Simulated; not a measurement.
# CH6ClNSi: the cost of one run

Method: PBE0-D4/def2-TZVP structures, single points in def2-TZVPP, no counterpoise correction; program: unnamed code, Gaussian basis.

Levels: SPW92, PBE-D4, BLYP-D4, r2SCAN-D4, B97M-V, PBE0-D4, B3LYP-D4, r2SCAN0-D4, BHLYP-D4, CAM-B3LYP-D4, wB97X-V, wB97M-V, B2PLYP, PBE-QIDH, RPA on PBE, Hartree-Fock, MP2, CCSD, CCSD(T).

Correlated methods freeze the cores. B3LYP uses VWN-RPA correlation. B2PLYP carries no dispersion term here.

94 further runs of the same task are left out: 94 set aside as unsound or not needed.

### Step 1. Starting geometry

The complex: 12 atoms, charge 0, spin multiplicity 1.

Atoms are counted from 1 here; the program's logs count them from 0.

Bond lengths: Si1–H3 1.476 Å, Si1–H4 1.476 Å, Si1–Cl5 2.060 Å, Si1–N7 1.729 Å, Cl2–H6 1.333 Å, N7–C8 1.462 Å, N7–H9 1.013 Å, C8–H10 1.092 Å, C8–H11 1.094 Å, C8–H12 1.092 Å. Angles: H3–Si1–H4 114.1°, H3–Si1–Cl5 107.0°, H3–Si1–N7 107.6°, H4–Si1–Cl5 108.0°, H4–Si1–N7 107.5°, Cl5–Si1–N7 112.7°, Si1–N7–C8 120.1°, Si1–N7–H9 114.6°, C8–N7–H9 111.8°, N7–C8–H10 109.1°, N7–C8–H11 112.7°, N7–C8–H12 110.0°, H10–C8–H11 108.3°, H10–C8–H12 107.5°, H11–C8–H12 109.1°.

Coordinates:

| atom | x (Å) | y (Å) | z (Å) |
| --- | --- | --- | --- |
| Si1 | -0.05183 | -0.34936 | -1.47535 |
| Cl2 | 1.72205 | -1.89745 | 1.71566 |
| H3 | -0.89781 | -1.53265 | -1.22305 |
| H4 | 1.20138 | -0.64597 | -2.19724 |
| Cl5 | -1.16015 | 0.94747 | -2.62981 |
| H6 | 1.17195 | -0.96313 | 0.94092 |
| N7 | 0.37705 | 0.32438 | 0.05771 |
| C8 | -0.66605 | 0.71489 | 1.00524 |
| H9 | 1.12785 | 1.00341 | 0.02464 |
| H10 | -1.41852 | -0.07472 | 1.05475 |
| H11 | -1.16491 | 1.64629 | 0.72239 |
| H12 | -0.24081 | 0.82675 | 2.00433 |

Its parts: CH6ClNSi holds atoms 1, 3, 4, 5, 7, 8, 9, 10, 11, 12; HCl holds atoms 2, 6. Each part counts its atoms afresh in its own runs.

### Step 2. Relaxing CH6ClNSi alone

The input, relax-a/in.yaml:

```yaml
crystal:
  periodic: [false, false, false]
  atoms:
    - {symbol: Si, position_ang: [-0.051830, -0.349357, -1.475354]}
    - {symbol: H, position_ang: [-0.897806, -1.532649, -1.223047]}
    - {symbol: H, position_ang: [1.201379, -0.645972, -2.197239]}
    - {symbol: Cl, position_ang: [-1.160147, 0.947466, -2.629805]}
    - {symbol: N, position_ang: [0.377050, 0.324383, 0.057712]}
    - {symbol: C, position_ang: [-0.666055, 0.714891, 1.005241]}
    - {symbol: H, position_ang: [1.127848, 1.003407, 0.024640]}
    - {symbol: H, position_ang: [-1.418517, -0.074725, 1.054747]}
    - {symbol: H, position_ang: [-1.164913, 1.646287, 0.722386]}
    - {symbol: H, position_ang: [-0.240812, 0.826749, 2.004334]}
basis:
  gaussian: {orbitals: def2-TZVP}
hamiltonian: {xc: pbe0, dispersion: d4}
relax: {f_tol: 0.005, max_steps: 200}
```

On the command line:

```console
> dft run in.yaml --threads 8 --pin off --events-out ev --progress --plain --max-ram 19148MiB
```

**Question.** How long does this run take on 8 threads of Arm Neoverse V2, shared host?

About 15 s.
